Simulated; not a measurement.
# Si3B: one candidate of a structure search

Aim: relax a trial structure of Si3B and see where it ends.

Computed with an electronic-structure code (DFT PBE, scalar-relativistic, plane waves, PAW, unless a step's input says otherwise).

1 further run of the same task is left out (it didn't finish).

**1. The starting structure**

The structure is cubic, space group Pm-3m (No. 221). Conventional cell: a = 4.769 Å, b = 4.769 Å, c = 4.769 Å, α = 90.00°, β = 90.00°, γ = 90.00°. Around Si (site symmetry 4mm) lie 1 B at 1.30 Å. B (site symmetry m-3m) has 6 Si at 1.30 Å as nearest neighbours. B (site symmetry m-3m) has 24 Si at 3.54 Å as nearest neighbours.

As a file:

```cif
data_structure
_symmetry_space_group_name_H-M 'Pm-3m'
_symmetry_Int_Tables_number 221
_cell_length_a 4.7694
_cell_length_b 4.7694
_cell_length_c 4.7694
_cell_angle_alpha 90.000
_cell_angle_beta 90.000
_cell_angle_gamma 90.000
_cell_volume 108.49
loop_
_atom_site_label
_atom_site_type_symbol
_atom_site_symmetry_multiplicity
_atom_site_Wyckoff_symbol
_atom_site_fract_x
_atom_site_fract_y
_atom_site_fract_z
_atom_site_occupancy
Si1 Si 6 e 0.27327 0.00000 0.00000 1
B1 B 1 a 0.00000 0.00000 0.00000 1
B2 B 1 b 0.50000 0.50000 0.50000 1
```

The cell is invented: random cell by space group and Wyckoff sites (Pm-3m, No. 221). Lengths come from tabulated atomic sizes and are only a guess.

**2. Probe: one point on a coarse mesh**

input.yaml

```yaml
crystal:
  lattice:
    - [4.76944796, 0.0, 0.0]
    - [0.0, 4.76944796, 0.0]
    - [0.0, 0.0, 4.76944796]
  atoms:
    - { symbol: Si, position: [0.2732709, 0.0, 0.0] }
    - { symbol: Si, position: [0.7267291, 0.0, 0.0] }
    - { symbol: Si, position: [0.0, 0.2732709, 0.0] }
    - { symbol: Si, position: [0.0, 0.7267291, 0.0] }
    - { symbol: Si, position: [0.0, 0.0, 0.2732709] }
    - { symbol: Si, position: [0.0, 0.0, 0.7267291] }
    - { symbol: B, position: [0.0, 0.0, 0.0] }
    - { symbol: B, position: [0.5, 0.5, 0.5] }
basis:
  ecutwfc: 420
kpoints:
  mp_grid: { grid: [4, 4, 4] }
hamiltonian:
  xc: pbe
scf:
  occupations: { method: gaussian, width: 0.1 }
  lower_state_search: "off"
output:
  forces: true
  stress: true
  eigenvalues: true
```

On the command line:

```sh
$ dft run input.yaml --threads 1 --pin off --max-ram 2560MiB --backend cpu --events-out ev --progress --plain --runs-dir out
```

Log, shortened:

```text
Warning: RAYON_NUM_THREADS=1 ignored (pool sized by the plan → 1); use --threads N
[...]
Pseudopotentials: kind: paw
Pseudopotential: Si, paw, valence charge 4, recommended cutoff 420 eV (normal), Si.paw
Pseudopotential: B, paw, valence charge 3, recommended cutoff 420 eV (normal), B.paw
Functional definition: PBE
[...]
Crystal: 8 atoms, lattice volume = 108.494 Å³
Basis set: ecut = 420 eV, 2103 PW (Γ), exchange–correlation on 64×64×64 points (8 copies of the dense FFT grid, shifted against one another)
Bands: 23, of which v1, the nominal top of the filled ones, is band 15 counted from 1 (14 counted from 0)
Symmetry: 48 space group operations
Space group: Pm-3m (ITA 221), of the structure as read, at distance tolerance 4.8e-5 Å
[...]
Fermi energy:    8.596588 eV
[...]
--- Forces (eV/Å), atoms counted from 1 ---
  atom   1  Si    53.78957797    -0.00000000     0.00000000
  atom   2  Si   -53.78957797     0.00000000     0.00000000
  atom   3  Si     0.00000000    53.78957797    -0.00000000
  atom   4  Si    -0.00000000   -53.78957797    -0.00000000
  atom   5  Si     0.00000000    -0.00000000    53.78957797
  atom   6  Si     0.00000000    -0.00000000   -53.78957797
  atom   7  B     -0.00000000     0.00000000     0.00000000
  atom   8  B      0.00000000    -0.00000000     0.00000000
[...]
--- Stress (GPa, compression-positive) ---
      223.183220       0.000000       0.000000
        0.000000     223.183220       0.000000
        0.000000       0.000000     223.183220
  P = ⅓ Tr σ = 223.1832 GPa (2231.832 kbar)
--- Band table (eV; the first three rows and the last of 10) ---
[... band rows left out ...]
[...]
```

It took 5 s on 1 thread of Intel Xeon at 2.70GHz, shared host; peak memory 0.35 GiB.

Read-out: pressure 223.2 GPa, largest force 53.79 eV/Å, gap on this mesh none (metal). A cheap, loose relaxation comes first.

**3. A loose first relaxation**

input.yaml: that of step 2 with these lines changed.

```diff
@@ -27 +27,6 @@
   eigenvalues: true
+relax:
+  adjacent_minimum: "off"
+  f_tol: 0.04
+  max_steps: 70
+  cell: { stress_tol: 0.4 }
```

On the command line:

```sh
$ dft run input.yaml --threads 1 --pin off --max-ram 2560MiB --backend cpu --events-out ev --progress --plain --runs-dir out
```

Log:

```text
Warning: RAYON_NUM_THREADS=1 ignored (pool sized by the plan → 1); use --threads N
Engine: dft, x86_64-unknown-linux-gnu
[... 4 set-up lines as earlier in the session ...]
  parameter kappa = 0.804
  parameter beta = 0.06672455060314922
  exchange = pbe_x(kappa = kappa, mu = beta*pi^2/3)
  correlation = pbe_c(beta = beta)
Crystal: 8 atoms, lattice volume = 108.494 Å³
Basis set: ecut = 420 eV, 2103 PW (Γ), exchange–correlation on 64×64×64 points (8 copies of the dense FFT grid, shifted against one another)
Bands: 23, of which v1, the nominal top of the filled ones, is band 15 counted from 1 (14 counted from 0)
[... 2 set-up lines as earlier in the session ...]
k-points: 10 of 64
Non-local potential: Si, projectors of the file, l = 0: 2, l = 1: 2, l = 2: 2
Non-local potential: B, projectors of the file, l = 0: 2, l = 1: 2, l = 2: 1
PAW form: soft (Blöchl's): semilocal exchange-correlation on the pseudo side does not see the compensation charge
PAW one-centre angular grid: Si, 110 points (default); XC on 64 Gauss nodes
PAW one-centre angular grid: B, 110 points (default); XC on 64 Gauss nodes
Initial density: superposition of atomic densities (neutral atoms: chi_scale 0, normalization atom), corrected by the library's trained network
Initial wavefunctions: pseudopotential atomic-orbital guess
Functional: x = pbe(κ = 0.804, μ = 0.2195149727645171), c = pbe(β = 0.06672455060314922)
SCF iter   1: F=—  HF=-4049.553541 eV  |F-HF|=—  |Δ(HF+E_count)|=         —  Δρ=8.19e-2  dr2=1.46e1  ethr=1.77e-3  ⟨swp⟩=9.4  Hψ=1639  notcnv=0
preconditioner: auto → Kerker (q_TF=auto, 2.202 Å⁻¹)  [metal: Δε(μ)=0.054 eV  Ē_g=9.449 eV  σ=0.100 eV  W_gap=0.29  n_scr=18 (ndim 8)  ℏωp=19.5 eV  f_vac=0.000  D(μ)=4.37/eV (n_scr^D=32)]
SCF iter   2: F=—  HF=-4045.808127 eV  |F-HF|=—  |Δ(HF+E_count)|=    3.75e0  Δρ=3.45e-2  dr2=2.11e0  ethr=1.77e-3  ⟨swp⟩=3.8  Hψ=648  notcnv=0  defer=27
SCF iter   3: F=—  HF=-4045.165312 eV  |F-HF|=—  |Δ(HF+E_count)|=   6.43e-1  Δρ=8.04e-3  dr2=5.23e-2  ethr=1.77e-3  ⟨swp⟩=4.1  Hψ=518  notcnv=0  defer=29
SCF iter   4: F=—  HF=-4045.155958 eV  |F-HF|=—  |Δ(HF+E_count)|=   9.35e-3  Δρ=2.10e-3  dr2=6.02e-3  ethr=1.74e-4  ⟨swp⟩=3.7  Hψ=495  notcnv=0  defer=16
SCF iter   5: F=—  HF=-4045.155979 eV  |F-HF|=—  |Δ(HF+E_count)|=   2.10e-5  Δρ=4.58e-4  dr2=4.70e-4  ethr=2.01e-5  ⟨swp⟩=1.8  Hψ=257  notcnv=0  defer=16
SCF iter   6: F=—  HF=-4045.156070 eV  |F-HF|=—  |Δ(HF+E_count)|=   9.11e-5  Δρ=1.39e-4  dr2=3.08e-5  ethr=1.57e-6  ⟨swp⟩=2.9  Hψ=331  notcnv=0  defer=16
SCF iter   7: F=—  HF=-4045.156390 eV  |F-HF|=—  |Δ(HF+E_count)|=   3.20e-4  Δρ=3.50e-5  dr2=1.49e-6  ethr=1.03e-7  ⟨swp⟩=2.2  Hψ=333  notcnv=0  defer=16
SCF iter   8: F=-4045.156392 eV  HF=-4045.156392 eV  |F-HF|=2.14e-8  |Δ(HF+E_count)|=   2.01e-6  Δρ=5.93e-6  dr2=5.64e-8  ethr=3.33e-10  ⟨swp⟩=12.6  Hψ=1656  notcnv=0
SCF 1 converged in 8 iterations: F = -4045.156392 eV  dr2 = 5.64e-8
relax step   1: F+E_penalty+E_count = -4045.15639209 eV  Δ(F+E_penalty+E_count) = +0.000e0 eV  max|allowed force component| = 5.379e1 eV/Å  Δτ_max = 0.0000 Å  P = +223.183 GPa  Ω = 108.494 Å³  (8 SCF iters, dr2 threshold 1.00e-7 eV, accepted)
Crystal: 8 atoms, lattice volume = 125.128 Å³
Basis set: ecut = 420 eV, 2469 PW (Γ), exchange–correlation on 64×64×64 points (8 copies of the dense FFT grid, shifted against one another)
Initial density: handed on by an earlier stage of this run
Initial wavefunctions: those handed on with the density
SCF iter   1: F=—  HF=-4090.611199 eV  |F-HF|=—  |Δ(HF+E_count)|=         —  Δρ=1.31e-1  dr2=6.26e1  ethr=3.10e-3  ⟨swp⟩=8.3  Hψ=1397  notcnv=0
preconditioner: auto → Resta (q_TF=auto, 2.150 Å⁻¹)  ε∞=5.8  [insulator: Δε(μ)=0.147 eV  Ē_g=8.326 eV  σ=0.100 eV  W_gap=0.56  n_scr=18 (ndim 8)  ℏωp=18.2 eV  f_vac=0.000  D(μ)=5.82/eV (n_scr^D=56)  ε∞_Penn≈5.8]
SCF iter   2: F=—  HF=-4082.514997 eV  |F-HF|=—  |Δ(HF+E_count)|=    8.10e0  Δρ=6.16e-2  dr2=1.46e1  ethr=3.10e-3  ⟨swp⟩=4.2  Hψ=629  notcnv=0  defer=20
preconditioner: auto → Kerker (q_TF=auto, 2.150 Å⁻¹)  [metal: Δε(μ)=0.012 eV  Ē_g=8.649 eV  σ=0.100 eV  W_gap=0.07  n_scr=18 (ndim 8)  ℏωp=18.2 eV  f_vac=0.000  D(μ)=8.75/eV (n_scr^D=92)]
SCF iter   3: F=—  HF=-4080.119513 eV  |F-HF|=—  |Δ(HF+E_count)|=    2.40e0  Δρ=1.03e-2  dr2=1.00e-1  ethr=3.10e-3  ⟨swp⟩=4.6  Hψ=656  notcnv=0  defer=16
SCF iter   4: F=—  HF=-4080.137908 eV  |F-HF|=—  |Δ(HF+E_count)|=   1.84e-2  Δρ=2.07e-3  dr2=6.67e-3  ethr=3.33e-4  ⟨swp⟩=2.6  Hψ=490  notcnv=0  defer=19
SCF iter   5: F=—  HF=-4080.139834 eV  |F-HF|=—  |Δ(HF+E_count)|=   1.93e-3  Δρ=7.85e-4  dr2=9.54e-4  ethr=2.22e-5  ⟨swp⟩=2.8  Hψ=365  notcnv=0  defer=19
SCF iter   6: F=—  HF=-4080.140471 eV  |F-HF|=—  |Δ(HF+E_count)|=   6.36e-4  Δρ=1.92e-4  dr2=8.16e-5  ethr=3.18e-6  ⟨swp⟩=2.2  Hψ=297  notcnv=0  defer=19
SCF iter   7: F=—  HF=-4080.141840 eV  |F-HF|=—  |Δ(HF+E_count)|=   1.37e-3  Δρ=6.25e-5  dr2=6.31e-6  ethr=2.72e-7  ⟨swp⟩=2.0  Hψ=295  notcnv=0  defer=19
SCF iter   8: F=-4080.141843 eV  HF=-4080.141843 eV  |F-HF|=9.92e-8  |Δ(HF+E_count)|=   3.28e-6  Δρ=1.38e-5  dr2=5.06e-7  ethr=2.67e-9  ⟨swp⟩=13.0  Hψ=1478  notcnv=0
SCF 2 converged in 8 iterations: F = -4080.141843 eV  dr2 = 5.06e-7
relax step   2: F+E_penalty+E_count = -4080.14184328 eV  Δ(F+E_penalty+E_count) = -3.499e1 eV  max|allowed force component| = 2.452e1 eV/Å  Δτ_max = 0.0798 Å  P = +109.751 GPa  Ω = 125.128 Å³  energy of the carried Pulay correction = -9.561e-3 eV  (8 SCF iters, dr2 threshold 8.00e-7 eV, accepted)
Crystal: 8 atoms, lattice volume = 143.386 Å³
Basis set: ecut = 420 eV, 2801 PW (Γ), exchange–correlation on 64×64×64 points (8 copies of the dense FFT grid, shifted against one another)
SCF iter   1: F=—  HF=-4101.489525 eV  |F-HF|=—  |Δ(HF+E_count)|=         —  Δρ=8.47e-2  dr2=3.34e1  ethr=3.10e-3  ⟨swp⟩=7.7  Hψ=1285  notcnv=0
preconditioner: auto → Kerker (q_TF=auto, 2.102 Å⁻¹)  [metal: Δε(μ)=0.030 eV  Ē_g=7.730 eV  σ=0.100 eV  W_gap=0.17  n_scr=26 (ndim 8)  ℏωp=17.0 eV  f_vac=0.000  D(μ)=11.88/eV (n_scr^D=146)]
SCF iter   2: F=—  HF=-4097.550442 eV  |F-HF|=—  |Δ(HF+E_count)|=    3.94e0  Δρ=4.27e-2  dr2=9.08e0  ethr=3.10e-3  ⟨swp⟩=3.1  Hψ=554  notcnv=0  defer=19
SCF iter   3: F=—  HF=-4096.208819 eV  |F-HF|=—  |Δ(HF+E_count)|=    1.34e0  Δρ=7.74e-3  dr2=1.40e-1  ethr=3.10e-3  ⟨swp⟩=4.0  Hψ=565  notcnv=0  defer=19
SCF iter   4: F=—  HF=-4096.205630 eV  |F-HF|=—  |Δ(HF+E_count)|=   3.19e-3  Δρ=1.68e-3  dr2=6.85e-3  ethr=4.65e-4  ⟨swp⟩=3.8  Hψ=524  notcnv=0  defer=15
SCF iter   5: F=—  HF=-4096.209139 eV  |F-HF|=—  |Δ(HF+E_count)|=   3.51e-3  Δρ=7.91e-4  dr2=2.11e-3  ethr=2.28e-5  ⟨swp⟩=2.4  Hψ=304  notcnv=0  defer=15
SCF iter   6: F=—  HF=-4096.209696 eV  |F-HF|=—  |Δ(HF+E_count)|=   5.56e-4  Δρ=2.42e-4  dr2=2.00e-4  ethr=7.04e-6  ⟨swp⟩=2.2  Hψ=312  notcnv=0  defer=15
SCF iter   7: F=—  HF=-4096.209331 eV  |F-HF|=—  |Δ(HF+E_count)|=   3.65e-4  Δρ=4.28e-5  dr2=7.49e-6  ethr=6.65e-7  ⟨swp⟩=2.1  Hψ=292  notcnv=0  defer=15
SCF iter   8: F=—  HF=-4096.209336 eV  |F-HF|=—  |Δ(HF+E_count)|=   5.74e-6  Δρ=1.72e-5  dr2=1.29e-6  ethr=2.67e-9  ⟨swp⟩=13.5  Hψ=1472  notcnv=0
SCF iter   9: F=-4096.209336 eV  HF=-4096.209336 eV  |F-HF|=6.45e-8  |Δ(HF+E_count)|=   7.24e-8  Δρ=4.17e-6  dr2=8.02e-8  ethr=2.67e-9  ⟨swp⟩=4.0  Hψ=726  notcnv=0
the search or the solves at the SCF's close seem to have found levels that the self-consistency loop had missed (the run counts 1). By its estimate they hold under 1e-12 electrons; where the run keeps them, the occupations were computed again with them
SCF 3 converged in 9 iterations: F = -4096.209336 eV  dr2 = 8.02e-8
relax step   3: F+E_penalty+E_count = -4096.20933617 eV  Δ(F+E_penalty+E_count) = -1.607e1 eV  max|allowed force component| = 1.008e1 eV/Å  Δτ_max = 0.0644 Å  P = +57.289 GPa  Ω = 143.386 Å³  energy of the carried Pulay correction = -1.862e-2 eV  (9 SCF iters, dr2 threshold 8.00e-7 eV, accepted)
[... from here on, the SCF cycles and remarks between the steps are left out ...]
relax step   4: F+E_penalty+E_count = -4103.19908338 eV  Δ(F+E_penalty+E_count) = -6.990e0 eV  max|allowed force component| = 3.893e0 eV/Å  Δτ_max = 0.0357 Å  P = +31.210 GPa  Ω = 163.656 Å³  energy of the carried Pulay correction = -2.727e-2 eV  (9 SCF iters, dr2 threshold 8.00e-7 eV, accepted)
relax step   5: F+E_penalty+E_count = -4106.78690346 eV  Δ(F+E_penalty+E_count) = -3.588e0 eV  max|allowed force component| = 1.317e0 eV/Å  Δτ_max = 0.0152 Å  P = +18.531 GPa  Ω = 185.549 Å³  energy of the carried Pulay correction = -3.533e-2 eV  (8 SCF iters, dr2 threshold 8.00e-7 eV, accepted)
relax step   6: F+E_penalty+E_count = -4108.90738752 eV  Δ(F+E_penalty+E_count) = -2.120e0 eV  max|allowed force component| = 4.644e-1 eV/Å  Δτ_max = 0.0006 Å  P = +10.520 GPa  Ω = 209.243 Å³  energy of the carried Pulay correction = -4.285e-2 eV  (8 SCF iters, dr2 threshold 8.00e-7 eV, accepted)
relax step   7: F+E_penalty+E_count = -4109.99843011 eV  Δ(F+E_penalty+E_count) = -1.091e0 eV  max|allowed force component| = 2.683e-1 eV/Å  Δτ_max = 0.0050 Å  P = +3.801 GPa  Ω = 234.868 Å³  energy of the carried Pulay correction = -4.989e-2 eV  (9 SCF iters, dr2 threshold 8.00e-7 eV, accepted)
relax step   8: F+E_penalty+E_count = -4110.22147408 eV  Δ(F+E_penalty+E_count) = -2.230e-1 eV  max|allowed force component| = 5.813e-2 eV/Å  Δτ_max = 0.0002 Å  P = +0.606 GPa  Ω = 252.036 Å³  energy of the carried Pulay correction = -5.408e-2 eV  (7 SCF iters, dr2 threshold 8.00e-7 eV, accepted)
relax step   9: F+E_penalty+E_count = -4110.22796429 eV  Δ(F+E_penalty+E_count) = -6.490e-3 eV  max|allowed force component| = 2.999e-3 eV/Å  Δτ_max = 0.0004 Å  P = -0.010 GPa  Ω = 256.021 Å³  energy of the carried Pulay correction = -5.500e-2 eV  (6 SCF iters, dr2 threshold 8.00e-7 eV, accepted)
relax step  10: F+E_penalty+E_count = -4110.90177773 eV  Δ(F+E_penalty+E_count) = -6.738e-1 eV  max|allowed force component| = 8.926e-2 eV/Å  Δτ_max = 0.0000 Å  P = +1.108 GPa  Ω = 256.021 Å³  stress off target by 1.11e0 GPa  SCF on the basis re-selected at this cell (its energy is not comparable with the rows above)  (8 SCF iters)
relax step  11: F+E_penalty+E_count = -4110.93301049 eV  Δ(F+E_penalty+E_count) = -3.123e-2 eV  max|allowed force component| = 2.427e-2 eV/Å  Δτ_max = 0.0061 Å  P = +0.053 GPa  Ω = 264.484 Å³  energy of the carried Pulay correction = -1.315e-3 eV  (6 SCF iters, dr2 threshold 8.00e-7 eV, accepted)
iter 1 solved again at ethr=8.66e-7 eV; its pass at ethr=3.10e-3 eV (dr2=2.60e-4 eV) is discarded
SCF iter   1: F=—  HF=-4110.934343 eV  |F-HF|=—  |Δ(HF+E_count)|=         —  Δρ=2.41e-5  dr2=4.11e-7  ethr=8.66e-7  ⟨swp⟩=3.7  Hψ=1963  notcnv=0
eigensolver tolerance schedule: the retry pair's looser diagonalisation over-reported the residual by 630.87 of it (diagonalisation noise at 0.21 of the residual, at the tolerance the schedule requests for it); recorded, not acted on — ethr = c·dr2/N_el stays at c = 1.0e-1
preconditioner: auto → LDOS  [metal: Δε(μ)=0.091 eV  Ē_g=5.384 eV  σ=0.100 eV  W_gap=0.48  n_scr=26 (ndim 8)  ℏωp=12.1 eV  f_vac=0.030  D(μ)=6.30/eV (n_scr^D=32)  β→1.0]
SCF iter   2: F=—  HF=-4110.934370 eV  |F-HF|=—  |Δ(HF+E_count)|=   2.68e-5  Δρ=4.00e-6  dr2=1.17e-7  ethr=1.37e-9  ⟨swp⟩=2.8  Hψ=447  notcnv=0
SCF iter   3: F=—  HF=-4110.934370 eV  |F-HF|=—  |Δ(HF+E_count)|=   1.16e-8  Δρ=1.91e-6  dr2=2.61e-8  ethr=3.88e-10  ⟨swp⟩=2.0  Hψ=337  notcnv=0
SCF iter   4: F=-4110.934370 eV  HF=-4110.934370 eV  |F-HF|=2.69e-9  |Δ(HF+E_count)|=   6.03e-9  Δρ=8.10e-7  dr2=1.82e-9  ethr=1.71e-11  ⟨swp⟩=5.5  Hψ=1133  notcnv=0
SCF 12 converged in 4 iterations: F = -4110.934370 eV  dr2 = 1.82e-9
relax step  12: F+E_penalty+E_count = -4110.93436999 eV  Δ(F+E_penalty+E_count) = -1.360e-3 eV  max|allowed force component| = 2.470e-2 eV/Å  Δτ_max = 0.0000 Å  P = +0.056 GPa  Ω = 264.484 Å³  stress off target by 5.56e-2 GPa  SCF on the basis re-selected at this cell (its energy is not comparable with the rows above)  (4 SCF iters)
basis re-selected at this cell: Δ(F+E_penalty+E_count) = -1.360e-3 eV, ΔP = +0.003 GPa vs the last step (what re-selecting the basis moved, of the pressure what is left beyond the Pulay correction that the steps carried, after the strain that the cell walked since its last selection, with what the two solves' SCF thresholds leave and, on support functions, any second-order correction that the steps lacked; it is no measure of the basis error at this ecutwfc). This SCF's stress stands 5.56e-2 GPa from its target on what of the cell is left free (relax.cell.stress_tol is 4.00e-1 GPa) and its largest allowed force component is 2.47e-2 eV/Å (relax.f_tol is 4.00e-2 eV/Å): within both
SCF converged after 4 iterations
Free energy (F): -4110.934370 eV
Harris-Foulkes:  -4110.934370 eV  (|F-HF|=2.69e-9)
Internal energy: -4110.902889 eV  (E = F + TS)
E sigma→0 (E₀):  -4110.918630 eV
Entropy (-TS):   -0.031481 eV (-3.935 meV/atom)
Fermi energy:    1.536449 eV
--- Per-component energies (eV) ---
  E_band       = -103.812335
  E_kinetic    = 304.012129
  E_local      = -837.672848  (includes V_loc(G=0)·N_el)
  E_nonlocal   = 188.054350
  E_hartree    = 296.926806
  E_xc         = -380.797724
  E_vxc        = -336.252418  (∫ρ·V_xc dr)
  E_paw        = -3229.230399  (= ΣΔE_a)
  E_vpaw       = -15.806781  (= ΣTr[D̂ρ^β])
  E_aug_tail   = 0.000044  (compensation charges beyond the density's cutoff)
  E_ewald      = -452.195247
  E_smearing   = -0.031481  (= −TS)
  E_closure    = 0.000000  (closes the sum)
  Σ components = -4110.934370   (vs F -4110.934370, Δ=0.00e0)
--- Forces (eV/Å), atoms counted from 1 ---
  atom   1  Si    -0.02469789     0.00000000    -0.00000000
  atom   2  Si     0.02469789    -0.00000000     0.00000000
  atom   3  Si    -0.00000000    -0.02469789    -0.00000000
  atom   4  Si     0.00000000     0.02469789     0.00000000
  atom   5  Si     0.00000000     0.00000000    -0.02469789
  atom   6  Si    -0.00000000    -0.00000000     0.02469789
  atom   7  B     -0.00000000    -0.00000000    -0.00000000
  atom   8  B     -0.00000000     0.00000000     0.00000000
  max |Σ_I F_I| component: 1.04e-17 eV/Å
--- Stress (GPa, compression-positive) ---
        0.055612       0.000000      -0.000000
        0.000000       0.055612      -0.000000
       -0.000000      -0.000000       0.055612
  P = ⅓ Tr σ = 0.0556 GPa (0.556 kbar)
--- Band table (eV; the first three rows and the last of 10) ---
  k-point 0: bands = ["-11.3896", "-6.7381", "-6.7381", "-6.7381", "-6.0742", "-6.0742", "-5.2281", "-4.0117", "-0.0391", "-0.0391", "-0.0391", "1.0623", "1.0623", "1.0623", "1.3711", "1.3711", "1.3711", "2.3401", "2.3401", "2.3401", "2.5648", "2.5648", "2.5648"]
  k-point 1: bands = ["-11.3491", "-7.4699", "-6.7274", "-6.7274", "-6.0708", "-5.5810", "-4.5173", "-4.0286", "-0.5449", "-0.5449", "-0.0293", "0.3191", "1.1549", "1.2663", "1.2692", "1.2692", "1.9252", "1.9252", "2.0558", "2.4201", "2.4201", "2.7239", "2.7239"]
  k-point 2: bands = ["-11.3059", "-7.8480", "-6.7167", "-6.7167", "-6.0674", "-5.5051", "-4.0807", "-3.2918", "-1.3065", "-0.8427", "-0.8427", "-0.0194", "1.1710", "1.3060", "1.3989", "1.3989", "1.7341", "1.9040", "1.9040", "2.5062", "2.5062", "3.2400", "3.9605"]
  k-point 9: bands = ["-11.1252", "-7.8154", "-7.8154", "-7.8154", "-4.0690", "-3.2633", "-3.2633", "-3.2633", "-1.6714", "-1.6714", "-1.4396", "-1.4396", "-1.4396", "-0.4922", "1.9314", "1.9314", "1.9314", "3.1105", "3.1105", "3.1105", "3.8099", "3.8099", "3.8099"]
--- Relaxed structure (10 steps of the walk, 10 accepted, 2 SCFs on fresh bases) ---
  F+E_penalty+E_count = -4110.93436999 eV   max|allowed force component| = 2.470e-2 eV/Å   (the final SCF, on the basis selected at the relaxed cell)
  cell:  # Å, volume = 264.4836 Å³
    - [6.418983541340864, -1.2390149308891216e-32, -6.419766481290782e-34]
    - [-1.3481509610710651e-33, 6.4189835413408645, 7.703719777548943e-34]
    - [1.1555579666323415e-33, 5.135813185032629e-34, 6.418983541340864]
  atoms:
    - { symbol: Si, position: [0.31202149179110533, -1.2474314577727786e-18, -1.3071035776206776e-19] }
    - { symbol: Si, position: [0.6879785082088948, -1.2474314577727784e-18, -1.3071035776206796e-19] }
    - { symbol: Si, position: [-7.011474082128323e-19, 0.3120214917911053, -1.307103577620678e-19] }
    - { symbol: Si, position: [-7.011474082128324e-19, 0.6879785082088948, -1.3071035776206776e-19] }
    - { symbol: Si, position: [-7.011474082128324e-19, -1.2474314577727783e-18, 0.31202149179110533] }
    - { symbol: Si, position: [-7.011474082128324e-19, -1.2474314577727783e-18, 0.6879785082088948] }
    - { symbol: B, position: [-7.0114740821283335e-19, -1.247431457772779e-18, -1.3071035776206752e-19] }
    - { symbol: B, position: [0.5, 0.5, 0.5] }
```

It took 70 s on 1 thread of Intel Xeon at 2.70GHz, shared host; peak memory 0.47 GiB.

Relaxation path:

```csv
step,E - E(step 1) (eV/cell),largest force component (eV/Å),pressure (GPa),volume (Å³)
1,0.0000,53.7896,223.18,108.49
2,-34.9855,24.5207,109.75,125.13
3,-51.0529,10.0850,57.29,143.39
4,-58.0427,3.8926,31.21,163.66
5,-61.6305,1.3172,18.53,185.55
6,-63.7510,0.4644,10.52,209.24
7,-64.8420,0.2683,3.80,234.87
8,-65.0651,0.0581,0.61,252.04
9,-65.0716,0.0030,-0.01,256.02
10,-65.7454,0.0893,1.11,256.02
11,-65.7766,0.0243,0.05,264.48
12,-65.7780,0.0247,0.06,264.48
```

Step 1 is the start. Steps 10, 12 each repeat the geometry before them on a plane-wave basis chosen anew, so the energy can jump there without any move.

|  | before | after | change |
| --- | --- | --- | --- |
| a (Å) | 4.769 | 6.419 | +34.6 % |
| b (Å) | 4.769 | 6.419 | +34.6 % |
| c (Å) | 4.769 | 6.419 | +34.6 % |
| volume (Å³/atom) | 13.56 | 33.06 | +143.8 % |
| shortest distance (Å) | 1.303 | 2.003 | +53.7 % |
| space group (0.01 Å) | Pm-3m | Pm-3m | same |

Forces and stress were held to the start's 48 operations: a distortion of lower symmetry was not tested.

[end of part 1 of 3]
